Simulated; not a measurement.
# Tl2CdAgC6N6: from a guess to a relaxed structure, part 3 of 3

Where does this trial cell of Tl2CdAgC6N6 go when cell and atoms are let free?

DFT PBE, scalar-relativistic, plane waves, PAW. The steps go on from the part before.

### Step 5. Relaxation on the finer mesh

The end of the coarse run is made exact in the group found at a tolerance of 0.06 Å and reduced to its primitive cell.

Input file input.yaml:

```yaml
crystal:
  lattice:
    - [0.0, 5.8251001462, 5.8251001462]
    - [5.8251001462, 0.0, 5.8251001462]
    - [5.8251001462, 5.8251001462, 0.0]
  atoms:
    - { symbol: Tl, position: [0.25, 0.25, 0.25] }
    - { symbol: Tl, position: [0.75, 0.75, 0.75] }
    - { symbol: Cd, position: [0.5, 0.5, 0.5] }
    - { symbol: Ag, position: [0.0, 0.0, 0.0], spin: 0.46 }
    - { symbol: C, position: [0.8006484368, 0.1993515632, 0.1993515632] }
    - { symbol: C, position: [0.1993515632, 0.8006484368, 0.1993515632] }
    - { symbol: C, position: [0.1993515632, 0.1993515632, 0.8006484368] }
    - { symbol: C, position: [0.1993515632, 0.8006484368, 0.8006484368] }
    - { symbol: C, position: [0.8006484368, 0.1993515632, 0.8006484368] }
    - { symbol: C, position: [0.8006484368, 0.8006484368, 0.1993515632] }
    - { symbol: "N", position: [0.7000734195, 0.2999265805, 0.2999265805] }
    - { symbol: "N", position: [0.2999265805, 0.7000734195, 0.2999265805] }
    - { symbol: "N", position: [0.2999265805, 0.2999265805, 0.7000734195] }
    - { symbol: "N", position: [0.2999265805, 0.7000734195, 0.7000734195] }
    - { symbol: "N", position: [0.7000734195, 0.2999265805, 0.7000734195] }
    - { symbol: "N", position: [0.7000734195, 0.7000734195, 0.2999265805] }
basis:
  ecutwfc: 420
kpoints:
  mp_grid: { grid: [6, 6, 6] }
hamiltonian:
  xc: pbe
scf:
  occupations: { method: gaussian, width: 0.1 }
output:
  forces: true
  stress: true
  eigenvalues: true
  populations: true
  write_density: true
  write_potential: true
  elf: true
  volumetric_format: npy
magnetization:
  spin_polarized: true
relax:
  adjacent_minimum: "off"
  f_tol: 0.01
  max_steps: 80
  cell: { stress_tol: 0.05 }
```

Started as:

```console
dft run input.yaml --threads 1 --pin off --max-ram 2560MiB --backend cpu --events-out ev --progress --plain --runs-dir out
```

Standard output:

```text
Warning: RAYON_NUM_THREADS=1 ignored (pool sized by the plan → 1); use --threads N
Engine: dft, x86_64-unknown-linux-gnu
Pseudopotentials: kind: paw
Pseudopotential: Tl, paw, valence charge 13, recommended cutoff 420 eV (normal), Tl.paw
Pseudopotential: Cd, paw, valence charge 20, recommended cutoff 420 eV (normal), Cd.paw
Pseudopotential: Ag, paw, valence charge 19, recommended cutoff 420 eV (normal), Ag.paw
Pseudopotential: C, paw, valence charge 4, recommended cutoff 420 eV (normal), C.paw
Pseudopotential: N, paw, valence charge 5, recommended cutoff 420 eV (normal), N.paw
Functional definition: PBE
  parameter kappa = 0.804
  parameter beta = 0.06672455060314922
  exchange = pbe_x(kappa = kappa, mu = beta*pi^2/3)
  correlation = pbe_c(beta = beta)
Crystal: 16 atoms, lattice volume = 395.312 Å³
Basis set: ecut = 420 eV, 7727 PW (Γ), exchange–correlation on 120×120×120 points (8 copies of the dense FFT grid, shifted against one another)
Bands: 76, of which v1, the nominal top of the filled ones, is band 60 counted from 1 (59 counted from 0)
Symmetry: 48 space group operations
Space group: Fm-3m (ITA 225), of the structure as read, at distance tolerance 7.3e-5 Å
Magnetic group: BNS 225.116 (UNI 1618), of the structure as read, at distance tolerance 7.3e-5 Å
k-points: 16 of 216
Non-local potential: Tl, projectors of the file, l = 0: 2, l = 1: 2, l = 2: 2, l = 3: 1
Non-local potential: Cd, projectors of the file, l = 0: 3, l = 1: 2, l = 2: 2, l = 3: 1
Non-local potential: Ag, projectors of the file, l = 0: 3, l = 1: 2, l = 2: 2, l = 3: 1
Non-local potential: C, projectors of the file, l = 0: 2, l = 1: 2, l = 2: 1
Non-local potential: N, projectors of the file, l = 0: 2, l = 1: 2, l = 2: 1
PAW form: soft (Blöchl's): semilocal exchange-correlation on the pseudo side does not see the compensation charge
PAW one-centre angular grid: Tl, 590 points (default); XC on 64 Gauss nodes
PAW one-centre angular grid: Cd, 590 points (default); XC on 64 Gauss nodes
PAW one-centre angular grid: Ag, 590 points (default); XC on 64 Gauss nodes
PAW one-centre angular grid: C, 110 points (default); XC on 64 Gauss nodes
PAW one-centre angular grid: N, 110 points (default); XC on 64 Gauss nodes
Starting moments: Σ|m| = 0.46 μB on 1 of 16 sites
Initial wavefunctions: pseudopotential atomic-orbital guess
Functional: x = pbe(κ = 0.804, μ = 0.2195149727645171), c = pbe(β = 0.06672455060314922)
SCF iter   1: F=—  HF=-42539.719541 eV  |F-HF|=—  |Δ(HF+E_count)|=         —  Δρ=3.82e-2 (↑3.82e-2 ↓3.58e-2)  dr2=1.81e1  dr2_m=5.54e-2  M=0.897 μB ∫|m|=0.901 μB  β_m=1.00  ethr=3.10e-3  ⟨swp⟩=6.1  Hψ=9590  notcnv=0
preconditioner: auto → Kerker (q_TF=auto, 2.234 Å⁻¹)  [metal: Δε(μ)=0.009 eV  Ē_g=11.853 eV  σ=0.100 eV  W_gap=0.05  n_scr=64 (ndim 8)  ℏωp=19.0 eV  f_vac=0.127  D(μ)=10.57/eV (n_scr^D=64)]
spin=Collinear: Kerker preconditioning applied to the charge; magnetization (m = ρ↑ − ρ↓) channel mixes plain (no charge-response kernel on spin).
SCF iter   2: F=—  HF=-42536.514515 eV  |F-HF|=—  |Δ(HF+E_count)|=    3.21e0  Δρ=2.56e-2 (↑2.56e-2 ↓2.41e-2)  dr2=8.81e0  dr2_m=7.41e-3  M=0.999 μB ∫|m|=1.059 μB  β_m=0.30  ethr=3.10e-3  ⟨swp⟩=2.1  Hψ=4163  notcnv=0  defer=320
SCF iter   3: F=—  HF=-42533.590670 eV  |F-HF|=—  |Δ(HF+E_count)|=    2.92e0  Δρ=6.88e-3 (↑6.18e-3 ↓6.88e-3)  dr2=1.10e0  dr2_m=1.30e-2  M=0.993 μB ∫|m|=1.061 μB  β_m=0.30  ethr=3.10e-3  ⟨swp⟩=2.3  Hψ=3981  notcnv=0  defer=320
SCF iter   4: F=—  HF=-42533.428618 eV  |F-HF|=—  |Δ(HF+E_count)|=   1.62e-1  Δρ=3.34e-3 (↑3.19e-3 ↓3.34e-3)  dr2=4.33e-1  dr2_m=3.20e-3  M=0.998 μB ∫|m|=1.081 μB  β_m=1.00  ethr=9.24e-4  ⟨swp⟩=1.2  Hψ=2825  notcnv=0  defer=320
SCF iter   5: F=—  HF=-42533.391187 eV  |F-HF|=—  |Δ(HF+E_count)|=   3.74e-2  Δρ=2.51e-3 (↑2.35e-3 ↓2.51e-3)  dr2=1.95e-1  dr2_m=2.94e-4  M=1.000 μB ∫|m|=1.122 μB  β_m=1.00  ethr=3.64e-4  ⟨swp⟩=1.6  Hψ=2155  notcnv=0  defer=320
SCF iter   6: F=—  HF=-42533.380517 eV  |F-HF|=—  |Δ(HF+E_count)|=   1.07e-2  Δρ=1.71e-3 (↑1.71e-3 ↓1.67e-3)  dr2=6.40e-2  dr2_m=3.22e-5  M=1.000 μB ∫|m|=1.135 μB  β_m=1.00  ethr=1.63e-4  ⟨swp⟩=2.0  Hψ=4053  notcnv=0  defer=320
SCF iter   7: F=—  HF=-42533.384248 eV  |F-HF|=—  |Δ(HF+E_count)|=   3.73e-3  Δρ=1.15e-3 (↑1.15e-3 ↓1.12e-3)  dr2=3.17e-2  dr2_m=1.69e-5  M=1.000 μB ∫|m|=1.140 μB  β_m=1.00  ethr=5.38e-5  ⟨swp⟩=1.2  Hψ=2230  notcnv=0  defer=320
SCF iter   8: F=—  HF=-42533.388633 eV  |F-HF|=—  |Δ(HF+E_count)|=   4.39e-3  Δρ=6.16e-4 (↑6.13e-4 ↓6.16e-4)  dr2=8.85e-3  dr2_m=4.10e-6  M=1.000 μB ∫|m|=1.143 μB  β_m=1.00  ethr=2.66e-5  ⟨swp⟩=2.0  Hψ=3304  notcnv=0  defer=320
SCF iter   9: F=—  HF=-42533.389404 eV  |F-HF|=—  |Δ(HF+E_count)|=   7.70e-4  Δρ=3.58e-4 (↑3.57e-4 ↓3.58e-4)  dr2=3.01e-3  dr2_m=1.36e-6  M=1.000 μB ∫|m|=1.145 μB  β_m=0.30  ethr=7.44e-6  ⟨swp⟩=2.0  Hψ=4201  notcnv=0  defer=320
Mixer restart at iter 9: flushing history
spin-set hold released at iteration 9 (site moments contracting): the magnetisation degrees of freedom join the quasi-Newton model from the next iteration; the mixer history was flushed
SCF iter  10: F=—  HF=-42533.389619 eV  |F-HF|=—  |Δ(HF+E_count)|=   2.15e-4  Δρ=2.62e-4 (↑2.62e-4 ↓2.62e-4)  dr2=2.02e-3  dr2_m=8.84e-7  M=1.000 μB ∫|m|=1.145 μB  β_m=0.65  ethr=2.53e-6  ⟨swp⟩=1.0  Hψ=2156  notcnv=0  defer=320
SCF iter  11: F=—  HF=-42533.390129 eV  |F-HF|=—  |Δ(HF+E_count)|=   5.10e-4  Δρ=1.02e-4 (↑9.52e-5 ↓1.02e-4)  dr2=6.11e-4  dr2_m=2.28e-7  M=1.000 μB ∫|m|=1.147 μB  β_m=0.75  ethr=1.70e-6  ⟨swp⟩=2.0  Hψ=2742  notcnv=0  defer=320
SCF iter  12: F=—  HF=-42533.390124 eV  |F-HF|=—  |Δ(HF+E_count)|=   4.67e-6  Δρ=7.09e-5 (↑6.89e-5 ↓7.09e-5)  dr2=1.71e-4  dr2_m=1.39e-7  M=1.000 μB ∫|m|=1.148 μB  β_m=0.78  ethr=5.13e-7  ⟨swp⟩=2.0  Hψ=2935  notcnv=0  defer=320
SCF iter  13: F=—  HF=-42533.390078 eV  |F-HF|=—  |Δ(HF+E_count)|=   4.59e-5  Δρ=3.10e-5 (↑3.10e-5 ↓2.93e-5)  dr2=3.40e-5  dr2_m=5.38e-8  M=1.000 μB ∫|m|=1.148 μB  β_m=0.82  ethr=1.44e-7  ⟨swp⟩=2.0  Hψ=3759  notcnv=0  defer=320
SCF iter  14: F=—  HF=-42533.389923 eV  |F-HF|=—  |Δ(HF+E_count)|=   1.55e-4  Δρ=1.52e-5 (↑1.31e-5 ↓1.52e-5)  dr2=8.05e-6  dr2_m=2.35e-8  M=1.000 μB ∫|m|=1.148 μB  β_m=0.91  ethr=2.85e-8  ⟨swp⟩=2.0  Hψ=2934  notcnv=0  defer=320
SCF iter  15: F=—  HF=-42533.389927 eV  |F-HF|=—  |Δ(HF+E_count)|=   3.83e-6  Δρ=1.07e-5 (↑9.19e-6 ↓1.07e-5)  dr2=2.83e-6  dr2_m=8.03e-9  M=1.000 μB ∫|m|=1.148 μB  β_m=0.86  ethr=6.77e-9  ⟨swp⟩=2.0  Hψ=3863  notcnv=0  defer=320
SCF iter  16: F=—  HF=-42533.389927 eV  |F-HF|=—  |Δ(HF+E_count)|=   7.33e-8  Δρ=5.51e-6 (↑3.47e-6 ↓5.51e-6)  dr2=3.57e-7  dr2_m=7.65e-9  M=1.000 μB ∫|m|=1.148 μB  β_m=0.85  ethr=2.38e-9  ⟨swp⟩=2.0  Hψ=3865  notcnv=0  defer=320
SCF iter  17: F=-42533.389927 eV  HF=-42533.389927 eV  |F-HF|=5.91e-8  |Δ(HF+E_count)|=   1.39e-8  Δρ=9.33e-7 (↑9.33e-7 ↓9.07e-7)  dr2=3.07e-8  dr2_m=5.10e-11  M=1.000 μB ∫|m|=1.148 μB  ethr=8.40e-11  ⟨swp⟩=14.9  Hψ=19347  notcnv=0
SCF 1 converged in 17 iterations: F = -42533.389927 eV  dr2 = 3.07e-8
relax step   1: F+E_penalty+E_count = -42533.38992690 eV  Δ(F+E_penalty+E_count) = +0.000e0 eV  max|allowed force component| = 2.201e-2 eV/Å  Δτ_max = 0.0000 Å  P = -0.063 GPa  Ω = 395.312 Å³  (17 SCF iters, dr2 threshold 1.00e-7 eV, accepted)
[... 14 lines left out ...]
relax step   2: F+E_penalty+E_count = -42533.39142594 eV  Δ(F+E_penalty+E_count) = -1.499e-3 eV  max|allowed force component| = 6.577e-3 eV/Å  Δτ_max = 0.0021 Å  P = -0.005 GPa  Ω = 394.443 Å³  energy of the carried Pulay correction = +1.238e-3 eV  (7 SCF iters, dr2 threshold 3.03e-8 eV, accepted)
[... 10 lines left out ...]
relax step   3: F+E_penalty+E_count = -42533.39016054 eV  Δ(F+E_penalty+E_count) = +1.265e-3 eV  max|allowed force component| = 6.505e-3 eV/Å  Δτ_max = 0.0000 Å  P = -0.009 GPa  Ω = 394.443 Å³  stress off target by 9.12e-3 GPa  SCF on the basis re-selected at this cell (its energy is not comparable with the rows above)  (6 SCF iters)
[... 1 line left out ...]
SCF converged after 6 iterations
Magnetization: 0.9999 μB (59.9999 up, 59.0001 down)
Absolute magnetization: 1.1497 μB (∫|ρ↑−ρ↓|, with the PAW one-centre terms)
Spin contamination: 0.0027 ħ² per cell (⟨S²⟩ above its minimum at these occupations)
Per-site moments (μB) at R_I (Å): [(-0.0011452896912126581, 1.7147921683146028), (-0.0011452896912127722, 1.7147921683146021), (0.0059605908415615045, 0.9599418242284662), (0.4139031280653533, 0.9578032190028279), (0.0296176803208929, 0.48334711382021883), (0.029617680320892927, 0.48334711382021883), (0.029617680320892938, 0.483347113820219), (0.02961768032089251, 0.48334711382021717), (0.0296176803208925, 0.48334711382021717), (0.029617680320892507, 0.48334711382021717), (0.0038348995278855557, 0.48334711382021883), (0.003834899527885601, 0.48334711382021883), (0.003834899527885557, 0.483347113820219), (0.0038348995278855336, 0.48334711382021717), (0.003834899527885543, 0.48334711382021717), (0.0038348995278855253, 0.48334711382021717)]
Free energy (F): -42533.390161 eV
Harris-Foulkes:  -42533.390161 eV  (|F-HF|=2.91e-11)
Internal energy: -42533.355462 eV  (E = F + TS)
E sigma→0 (E₀):  -42533.372811 eV
Entropy (-TS):   -0.034698 eV (-2.169 meV/atom)
Fermi energy:    2.743097 eV
--- Per-component energies (eV) ---
  E_band       = -1584.017453
  E_kinetic    = 2960.709803
  E_local      = -15628.529373  (includes V_loc(G=0)·N_el)
  E_nonlocal   = 1208.045160
  E_hartree    = 6519.218595
  E_xc         = -1447.586209
  E_vxc        = -1520.417362  (∫ρ·V_xc dr)
  E_paw        = -29667.090950  (= ΣΔE_a)
  E_vpaw       = -1642.264522  (= ΣTr[D̂ρ^β])
  E_aug_tail   = 0.001006  (compensation charges beyond the density's cutoff)
  E_ewald      = -6478.123494
  E_smearing   = -0.034698  (= −TS)
  E_closure    = 0.000000  (closes the sum)
  Σ components = -42533.390161   (vs F -42533.390161, Δ=0.00e0)
--- Forces (eV/Å), atoms counted from 1 ---
  atom   1  Tl    -0.00000000    -0.00000000    -0.00000000
  atom   2  Tl     0.00000000     0.00000000     0.00000000
  atom   3  Cd     0.00000000    -0.00000000     0.00000000
  atom   4  Ag    -0.00000000     0.00000000    -0.00000000
  atom   5  C      0.00025507     0.00000000     0.00000000
  atom   6  C     -0.00000000     0.00025507    -0.00000000
  atom   7  C     -0.00000000    -0.00000000     0.00025507
  atom   8  C     -0.00025507    -0.00000000    -0.00000000
  atom   9  C      0.00000000    -0.00025507     0.00000000
  atom  10  C      0.00000000     0.00000000    -0.00025507
  atom  11  N     -0.00650480     0.00000000     0.00000000
  atom  12  N     -0.00000000    -0.00650480    -0.00000000
  atom  13  N     -0.00000000    -0.00000000    -0.00650480
  atom  14  N      0.00650480    -0.00000000    -0.00000000
  atom  15  N      0.00000000     0.00650480     0.00000000
  atom  16  N      0.00000000     0.00000000     0.00650480
  max |Σ_I F_I| component: 4.67e-17 eV/Å
--- Stress (GPa, compression-positive) ---
       -0.009119      -0.000000       0.000000
       -0.000000      -0.009119      -0.000000
        0.000000      -0.000000      -0.009119
  P = ⅓ Tr σ = -0.0091 GPa (-0.091 kbar)
--- Band table (eV; the first three rows and the last of 32) ---
[... 4 lines left out ...]
--- Relaxed structure (2 steps of the walk, 2 accepted, 1 SCFs on fresh bases) ---
  F+E_penalty+E_count = -42533.39016054 eV   max|allowed force component| = 6.505e-3 eV/Å   (the final SCF, on the basis selected at the relaxed cell)
  cell:  # Å, volume = 394.4433 Å³
    - [-2.587493610454792e-36, 5.820829471640033, 5.820829471640033]
    - [5.820829471640033, 6.369215041119487e-36, 5.820829471640033]
    - [5.820829471640033, 5.820829471640033, 5.971139101049516e-37]
  atoms:
    - { symbol: Tl, position: [0.24999999999999997, 0.24999999999999997, 0.24999999999999997] }
    - { symbol: Tl, position: [0.7499999999999999, 0.7499999999999999, 0.7499999999999999] }
    - { symbol: Cd, position: [0.49999999999999994, 0.49999999999999994, 0.49999999999999994] }
    - { symbol: Ag, position: [-2.326574104465742e-21, 2.3265741044657358e-21, 2.3265741044657463e-21] }
    - { symbol: C, position: [0.8005484262255494, 0.19945157377445033, 0.19945157377445033] }
    - { symbol: C, position: [0.19945157377445033, 0.8005484262255494, 0.19945157377445033] }
    - { symbol: C, position: [0.1994515737744503, 0.1994515737744503, 0.8005484262255494] }
    - { symbol: C, position: [0.19945157377445033, 0.8005484262255494, 0.8005484262255494] }
    - { symbol: C, position: [0.8005484262255494, 0.19945157377445033, 0.8005484262255494] }
    - { symbol: C, position: [0.8005484262255494, 0.8005484262255494, 0.19945157377445033] }
    - { symbol: N, position: [0.6998969138709056, 0.3001030861290944, 0.3001030861290944] }
    - { symbol: N, position: [0.3001030861290944, 0.6998969138709056, 0.3001030861290944] }
    - { symbol: N, position: [0.3001030861290944, 0.3001030861290944, 0.6998969138709056] }
    - { symbol: N, position: [0.3001030861290944, 0.6998969138709056, 0.6998969138709055] }
    - { symbol: N, position: [0.6998969138709056, 0.3001030861290944, 0.6998969138709055] }
    - { symbol: N, position: [0.6998969138709056, 0.6998969138709056, 0.3001030861290944] }
--- Löwdin populations: 16 sites ---
  site symbol       q [e]    m [muB]
     0     Tl     12.2486    -0.0023
     1     Tl     12.2486    -0.0023
     2     Cd     18.5220     0.0036
     3     Ag     18.0167     0.3502
     4      C      4.1733     0.1093
     5      C      4.1733     0.1093
     6      C      4.1733     0.1093
     7      C      4.1733     0.1093
     8      C      4.1733     0.1093
     9      C      4.1733     0.1093
    10      N      5.3570    -0.0057
    11      N      5.3570    -0.0057
    12      N      5.3570    -0.0057
    13      N      5.3570    -0.0057
    14      N      5.3570    -0.0057
    15      N      5.3570    -0.0057
  spilling = 0.006575 (of n_electrons = 119.000000)
```

Wall time 69 s (1 thread of AMD EPYC 9R45 (Zen 5), shared host); peak memory 1.3 GiB.

The steps of the relaxation:

| step | energy from step 1 (eV/cell) | largest force component (eV/Å) | pressure (GPa) | volume (Å³) |
| --- | --- | --- | --- | --- |
| 1 | 0.0000 | 0.0220 | -0.06 | 395.31 |
| 2 | -0.0015 | 0.0066 | 0.00 | 394.44 |
| 3 | -0.0002 | 0.0065 | -0.01 | 394.44 |

Step 1 is the start. Step 3 repeats the geometry before it on a plane-wave basis chosen anew for that cell, so its energy need not be comparable with the rows above.

|  | before | after | change |
| --- | --- | --- | --- |
| a (Å) | 8.238 | 8.232 | -0.1 % |
| b (Å) | 8.238 | 8.232 | -0.1 % |
| c (Å) | 8.238 | 8.232 | -0.1 % |
| volume (Å³/atom) | 24.71 | 24.65 | -0.2 % |
| shortest distance (Å) | 1.172 | 1.172 | 0.0 % |
| space group (0.01 Å) | Fm-3m | Fm-3m | same |

Forces and stress were held to the start's 48 operations: a distortion of lower symmetry was not tested.

Site by site:

```tsv
atom	moment in the atom's sphere (μB)	Löwdin electrons
Tl1	0.00	12.25
Tl2	0.00	12.25
Cd3	0.01	18.52
Ag4	0.41	18.02
C5	0.03	4.17
C6	0.03	4.17
C7	0.03	4.17
C8	0.03	4.17
C9	0.03	4.17
C10	0.03	4.17
N11	0.00	5.36
N12	0.00	5.36
N13	0.00	5.36
N14	0.00	5.36
N15	0.00	5.36
N16	0.00	5.36
```

The Löwdin counts miss 0.78 of the 119 electrons, which the atomic orbitals do not span, so they are no charges.

Density in a lattice plane of the grid's cell (edges 8.23 and 8.23 Å, at 0.199 of the third edge), which holds C.

Values in e/Å³, 12 rows by 12 columns:
```
0.15 0.36 0.42 0.14 0.03 0.01 0.01 0.05 0.21 0.48 0.26 0.15
0.11 0.55 1.81 1.17 0.27 0.04 0.02 0.09 0.51 1.45 1.59 0.26
0.07 0.14 0.93 1.94 1.32 0.25 0.03 0.07 0.56 1.86 1.45 0.48
0.05 0.02 0.09 0.33 0.64 0.36 0.06 0.03 0.14 0.56 0.51 0.21
0.02 0.01 0.01 0.03 0.07 0.09 0.04 0.02 0.03 0.07 0.09 0.05
0.01 0.03 0.04 0.02 0.01 0.01 0.02 0.04 0.06 0.03 0.02 0.01
0.02 0.11 0.37 0.28 0.05 0.01 0.01 0.09 0.36 0.25 0.04 0.01
0.01 0.15 1.48 2.90 0.64 0.05 0.01 0.07 0.64 1.32 0.27 0.03
0.02 0.06 0.80 4.79 2.90 0.28 0.02 0.03 0.33 1.94 1.17 0.14
0.04 0.01 0.09 0.80 1.48 0.37 0.04 0.01 0.09 0.93 1.81 0.42
0.06 0.01 0.01 0.06 0.15 0.11 0.03 0.01 0.02 0.14 0.55 0.36
0.09 0.06 0.04 0.02 0.01 0.02 0.01 0.02 0.05 0.07 0.11 0.15
```
Columns run along the first of these edges and rows up along the second, over one cell in 12 and 12 even steps from the bottom left corner. Atoms in the plane (fractional): C at (0.80, 0.20), C at (0.20, 0.80), C at (0.80, 0.80).

ELF in the same plane.

Ten even steps from ' ' (0.00) to '@' (0.92):
```
..--####**++--..            ::==**####++........
..++@@@@%%##**==::..      ..--++**##%%@@%%--....
..++@@@@**++####++==..    ..==**####++**@@@@==..
..--%%@@++..**%%##**==..  ..==**##%%**..==@@%%--
....++%%##==**@@%%####==    --**##%%@@##--##@@**
::  ..++######%%%%%%##**..    ==####%%%%######**
::    ..--++****######**::    ..==**######**++++
..        ..::====++++==..        ::==++++==--::
                ..::::..              ..::::..  
      ......                ..::::..            
  ..----------::          ..--**##**==::        
  ::--==========--..      ..==**##%%##**--..    
  ::--====--======--..    ..==**##%%%%##**--..  
  ..--====::  ::====--..    --++##%%@@%%##++--  
    ::--==--..  ::====::    ..==**##**++##**++::
..    ::====--::--====--..    --**##==..::**##==
::      ::--==========--..      ==##%%####%%%%**
::        ..----====----..        --##@@@@@@@@##
..            ..::--::..            ..--++**++--
....::::::                    ..::::............
```
Columns run along the first of these edges and rows up along the second, over one cell in 24 and 20 even steps from the bottom left corner. Atoms in the plane (fractional): C at (0.80, 0.20), C at (0.20, 0.80), C at (0.80, 0.80).

Both are smooth fields of the valence electrons: close to the nuclei they are not physical.

Spin density (up less down) in a lattice plane of the grid's cell (edges 8.23 and 8.23 Å, at 0.199 of the third edge), which holds C.

Values in e/Å³, 12 rows by 12 columns:
```
0.00 0.01 0.02 0.00 0.00 0.00 0.00 0.00 0.00 0.02 0.00 0.00
0.00 0.02 0.11 0.00 0.00 0.00 0.00 0.00 0.00 0.02 0.10 0.00
0.00 0.00 0.04 0.01 0.00 0.00 0.00 0.00 0.00 0.01 0.02 0.02
0.00 0.00 0.00 0.00 0.00 0.00 0.00 0.00 0.00 0.00 0.00 0.00
0.00 0.00 0.00 0.00 0.00 0.00 0.00 0.00 0.00 0.00 0.00 0.00
0.00 0.00 0.00 0.00 0.00 0.00 0.00 0.00 0.00 0.00 0.00 0.00
0.00 0.00 0.00 0.00 0.00 0.00 0.00 0.00 0.00 0.00 0.00 0.00
0.00 0.00 0.00 0.00 0.00 0.00 0.00 0.00 0.00 0.00 0.00 0.00
0.00 0.00 0.00 0.00 0.00 0.00 0.00 0.00 0.00 0.01 0.00 0.00
0.00 0.00 0.00 0.00 0.00 0.00 0.00 0.00 0.00 0.04 0.11 0.02
0.00 0.00 0.00 0.00 0.00 0.00 0.00 0.00 0.00 0.00 0.02 0.01
0.00 0.00 0.00 0.00 0.00 0.00 0.00 0.00 0.00 0.00 0.00 0.00
```
Columns run along the first of these edges and rows up along the second, over one cell in 12 and 12 even steps from the bottom left corner. Atoms in the plane (fractional): C at (0.80, 0.20), C at (0.20, 0.80), C at (0.80, 0.80).

The highest ELF values outside the cores: 0.95 in the shell around C, 0.7 Å from C; 0.92 in the shell around N, 0.7 Å from N; 0.86 between the atoms, 0.7 Å from N.

### Step 6. Results

This closing draws on all 3 parts. Changes of volume or cell count from the first structure of part 1.

```
                                                              quantity                                                                         value
                                symmetry at the end (tolerance 0.05 Å)                                                   space group Fm-3m (No. 225)
                                                     conventional cell  a = 11.642 Å, b = 11.642 Å, c = 11.642 Å, α = 90.00°, β = 90.00°, γ = 90.00°
                                                                volume                                                                 24.65 Å³/atom
energy over the elements (uncorrected; H, N, O, F and Cl as molecules)                                                                 +0.60 eV/atom
                                                       gap on the mesh                                                                  none (metal)
                                                          total moment                                                                  1.00 μB/cell
```

The space group Fm-3m (No. 225) is kept, and the volume per atom grows by 33.3 % from the first guess. The formation energy is positive, so the separate elements lie lower. No finished test with a distortion of lower symmetry is shown, so the end may be a saddle point. Spin-orbit coupling is left out for Tl. Other magnetic orders were not searched.
